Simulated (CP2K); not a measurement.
# PBE/DZVP-MOLOPT-SR-GTH (core potential) run of C2H5InO (SMILES C[C](=O)[InH2])

Aim: the vertical singlet–triplet gap of C2H5InO at PBE/DZVP-MOLOPT-SR-GTH (core potential), from 2 runs. 

Program for the calculation: CP2K 2026.2.

## Step 1: The structure to begin with

The species is C2H5InO (9 atoms), meant as a singlet with charge 0. SMILES: `C[C](=O)[InH2]`. The coordinates come from a PBE0-D4/def2-TZVP relaxation.

Bond lengths: C1–C2 1.499 Å, C2–O3 1.209 Å, C2–In4 2.211 Å, C1–H5 1.093 Å, C1–H6 1.095 Å, C1–H7 1.095 Å, In4–H8 1.725 Å, In4–H9 1.725 Å. Some angles: C1–C2–O3 122.1°, C1–C2–In4 127.4°, O3–C2–In4 110.5°, C2–C1–H5 111.2°, C2–C1–H6 109.2°, C2–C1–H7 109.1°, C2–In4–H8 118.8°, C2–In4–H9 118.8°, H5–C1–H6 110.2°, H5–C1–H7 110.2°.

## Step 2: A single-point energy at PBE/DZVP-MOLOPT-SR-GTH (core potential)

The input, molecule.xyz:

```xyz
9

C      0.344400     1.188000    -0.839100
C      0.607000    -0.087100    -0.096200
O      1.705800    -0.590300    -0.051600
In    -0.847800    -1.304800     1.038800
H      1.255300     1.565500    -1.309800
H     -0.427200     1.011100    -1.595100
H     -0.058700     1.931600    -0.144300
H     -1.599800    -2.644700     0.254600
H     -0.978900    -1.069400     2.742600
```

The input, molecule.inp:

```
&global
    project_name molecule
    run_type ENERGY
    print_level MEDIUM
&end global

&force_eval
    method QUICKSTEP
    &dft
        basis_set_file_name BASIS_MOLOPT
        potential_file_name GTH_POTENTIALS
        &qs
            method GPW
            eps_default 1.0E-10
        &end qs
        &mgrid
            cutoff 400
            rel_cutoff 50
            ngrids 4
        &end mgrid
        &poisson
            periodic NONE
            poisson_solver MULTIPOLE
        &end poisson
        &scf
            scf_guess ATOMIC
            eps_scf 1.0E-06
            max_scf 150
            added_mos 3
            &diagonalization
                algorithm STANDARD
            &end diagonalization
            &mixing
                method PULAY_MIXING
                alpha 0.4
                nbuffer 8
            &end mixing
        &end scf
        &xc
            &xc_functional PBE
            &end xc_functional
        &end xc
        &print
            &moments
                periodic F
                reference COM
                max_moment 1
            &end moments
            &mo ON
                energies T
                occupation_numbers T
                ndigits 6
                &each
                    qs_scf 0
                &end each
                add_last NUMERIC
            &end mo
            &hirshfeld OFF
            &end hirshfeld
        &end print
    &end dft
    &subsys
        &cell
            abc 10.3 11.6 11.3
            periodic NONE
        &end cell
        &topology
            coord_file_name molecule.xyz
            coord_file_format XYZ
            &center_coordinates
            &end center_coordinates
        &end topology
        &kind C
            basis_set DZVP-MOLOPT-SR-GTH-q4
            potential GTH-PBE-q4
        &end kind
        &kind O
            basis_set DZVP-MOLOPT-SR-GTH-q6
            potential GTH-PBE-q6
        &end kind
        &kind In
            basis_set DZVP-MOLOPT-SR-GTH-q13
            potential GTH-PBE-q13
        &end kind
        &kind H
            basis_set DZVP-MOLOPT-SR-GTH-q1
            potential GTH-PBE-q1
        &end kind
    &end subsys
&end force_eval
```

Command:

```bash
$ OMP_NUM_THREADS=1 cp2k.psmp molecule.inp > molecule.out
```

Output:

```text
CP2K| version string:                                       CP2K version 2026.2
[...]
 GLOBAL| Method name                                                        CP2K
[...]
 GLOBAL| Run type                                                         ENERGY
[...]
 DFT| Spin restricted Kohn-Sham (RKS) calculation                            RKS
 DFT| Multiplicity                                                             1
[...]
 DFT| Charge                                                                   0
[...]
 FUNCTIONAL| PBE:
 QS| Method:                                                                 GPW
[...]
 QS| Density cutoff [a.u.]:                                                200.0
[...]
 QS| Relative density cutoff [a.u.]:                                        25.0
[...]
                             - Atoms:                                          9
[...]
                             - Spherical basis functions:                     89
[...]
 Number of electrons:                                                         32
[...]
     1 NoMix/Diag. 0.40E+00    1.8     0.94929233       -85.7759828094 -8.58E+01
[...]
    16 Pulay/Diag. 0.40E+00    2.1     0.00000074       -86.5763937354  8.04E-06
  *** SCF run converged in    16 steps ***
[...]
  Overlap energy of the core charge distribution:               0.00000139734383
  Self energy of the core charge distribution:               -165.19957350005626
  Core Hamiltonian energy:                                     50.68622471024904
  Hartree energy:                                              44.04092683486557
  Exchange-correlation energy:                                -16.10397317777207
  Total energy:                                               -86.57639373536990
[...]
                     Mulliken Population Analysis
 #  Atom  Element  Kind  Atomic population                           Net charge
       1     C        1          4.284853                             -0.284853
       2     C        1          3.828750                              0.171250
       3     O        2          6.201122                             -0.201122
       4     In       3         13.171158                             -0.171158
       5     H        4          0.906593                              0.093407
       6     H        4          0.904654                              0.095346
       7     H        4          0.904491                              0.095509
       8     H        4          0.899200                              0.100800
       9     H        4          0.899178                              0.100822
 # Total charge                             32.000000                  0.000000
[...]
  Dipole moment [Debye]
    X= -0.1657751E+01 Y=  0.1706606E+01 Z= -0.6678900E+00  Total=      2.4711775
 ENERGY| Total FORCE_EVAL ( QS ) energy [hartree]            -86.576393735369905
[...]
```

Run time: 33 s. Hardware: 1 thread of Arm Neoverse V1, shared host; peak memory 1.6 GiB.

## Step 3: The triplet at the same level

molecule.xyz is that of step 2.

The input, gas.inp:

```
&FORCE_EVAL
  METHOD QUICKSTEP
  &DFT
    BASIS_SET_FILE_NAME BASIS_MOLOPT
    POTENTIAL_FILE_NAME GTH_POTENTIALS
    MULTIPLICITY 3
    UNRESTRICTED_KOHN_SHAM T
    &QS
      METHOD GPW
      EPS_DEFAULT 1.0E-10
    &END QS
    ! real-space grids
    &MGRID
      CUTOFF 400
      REL_CUTOFF 50
      NGRIDS 4
    &END MGRID
    &POISSON
      PERIODIC NONE
      POISSON_SOLVER MULTIPOLE
    &END POISSON
    &SCF
      SCF_GUESS ATOMIC
      EPS_SCF 1.0E-06
      MAX_SCF 50
      &OT
        MINIMIZER DIIS
        PRECONDITIONER FULL_SINGLE_INVERSE
      &END OT
      &OUTER_SCF
        EPS_SCF 1.0E-06
        MAX_SCF 8
      &END OUTER_SCF
    &END SCF
    &XC
      &XC_FUNCTIONAL PBE
      &END XC_FUNCTIONAL
    &END XC
    &PRINT
      &MOMENTS
        PERIODIC F
        REFERENCE COM
        MAX_MOMENT 1
      &END MOMENTS
      &MO_CUBES
        NLUMO 5
        NHOMO -1
        WRITE_CUBE F
      &END MO_CUBES
      &HIRSHFELD OFF
      &END HIRSHFELD
    &END PRINT
  &END DFT
  &SUBSYS
    &CELL
      ABC 10.3 11.6 11.3
      PERIODIC NONE
    &END CELL
    &TOPOLOGY
      COORD_FILE_NAME molecule.xyz
      COORD_FILE_FORMAT XYZ
      &CENTER_COORDINATES
      &END CENTER_COORDINATES
    &END TOPOLOGY
    &KIND C
      BASIS_SET DZVP-MOLOPT-SR-GTH-q4
      POTENTIAL GTH-PBE-q4
    &END KIND
    &KIND O
      BASIS_SET DZVP-MOLOPT-SR-GTH-q6
      POTENTIAL GTH-PBE-q6
    &END KIND
    &KIND In
      BASIS_SET DZVP-MOLOPT-SR-GTH-q13
      POTENTIAL GTH-PBE-q13
    &END KIND
    &KIND H
      BASIS_SET DZVP-MOLOPT-SR-GTH-q1
      POTENTIAL GTH-PBE-q1
    &END KIND
  &END SUBSYS
&END FORCE_EVAL

&GLOBAL
  PROJECT gas
  RUN_TYPE ENERGY
  PRINT_LEVEL MEDIUM
&END GLOBAL
```

Command:

```bash
$ OMP_NUM_THREADS=1 cp2k.psmp -i gas.inp > gas.out 2>&1
```

Output (excerpt; [...] marks lines left out):

```text
CP2K| version string:                                       CP2K version 2026.2
[...]
 GLOBAL| Method name                                                        CP2K
[...]
 GLOBAL| Run type                                                         ENERGY
[...]
 DFT| Spin unrestricted (spin-polarized) Kohn-Sham calculation               UKS
 DFT| Multiplicity                                                             3
[...]
 DFT| Charge                                                                   0
[...]
 FUNCTIONAL| PBE:
 QS| Method:                                                                 GPW
[...]
 QS| Density cutoff [a.u.]:                                                200.0
[...]
 QS| Relative density cutoff [a.u.]:                                        25.0
[...]
                             - Atoms:                                          9
[...]
                             - Spherical basis functions:                     89
[...]
 Number of electrons:                                                         17
[...]
     1 OT DIIS     0.80E-01    2.8     0.08580079       -83.3910184178 -8.34E+01
[...]
    25 OT DIIS     0.80E-01    3.3     0.00000093       -86.4813463327 -9.41E-10
  *** SCF run converged in    25 steps ***
[...]
  Overlap energy of the core charge distribution:               0.00000139734383
  Self energy of the core charge distribution:               -165.19957350005626
  Core Hamiltonian energy:                                     50.73924412757528
  Hartree energy:                                              44.05282597982602
  Exchange-correlation energy:                                -16.07384433742246
  Total energy:                                               -86.48134633273361
[...]
                     Mulliken Population Analysis
 #  Atom  Element  Kind  Atomic population (alpha,beta) Net charge  Spin moment
       1     C        1         2.184702     2.083486    -0.268188     0.101216
       2     C        1         2.233381     1.652707     0.113912     0.580674
       3     O        2         3.342813     2.757954    -0.100768     0.584859
       4     In       3         6.940878     6.315186    -0.256064     0.625693
[...]
  Dipole moment [Debye]
    X= -0.4415108E+00 Y=  0.2001260E+01 Z= -0.1270991E+01  Total=      2.4115119
[...]
 HOMO - LUMO gap [eV] :    1.953500
 ENERGY| Total FORCE_EVAL ( QS ) energy [hartree]            -86.481346332733608
[...]
```

Run time: 4.1 min. Hardware: 1 thread of Arm Neoverse V1, shared host; peak memory 1.2 GiB.

## Step 4: Summary of results

At PBE/DZVP-MOLOPT-SR-GTH (core potential):

| quantity | value |
| --- | --- |
| singlet: total energy | -86.57639 Eh |
| singlet: dipole moment | 2.47 D |
| singlet: HOMO energy | -5.01 eV |
| singlet: LUMO energy | -2.37 eV |
| singlet: HOMO–LUMO gap | 2.64 eV |
| triplet: total energy | -86.48135 Eh |
| triplet: dipole moment | 2.41 D |
| triplet: HOMO energy (highest over α and β) | -2.75 eV |
| triplet: ⟨S²⟩ | 2.004 |
| vertical energy of the triplet above the singlet | 2.586 eV |

At this shape the triplet lies 2.59 eV (60 kcal/mol) above the singlet.
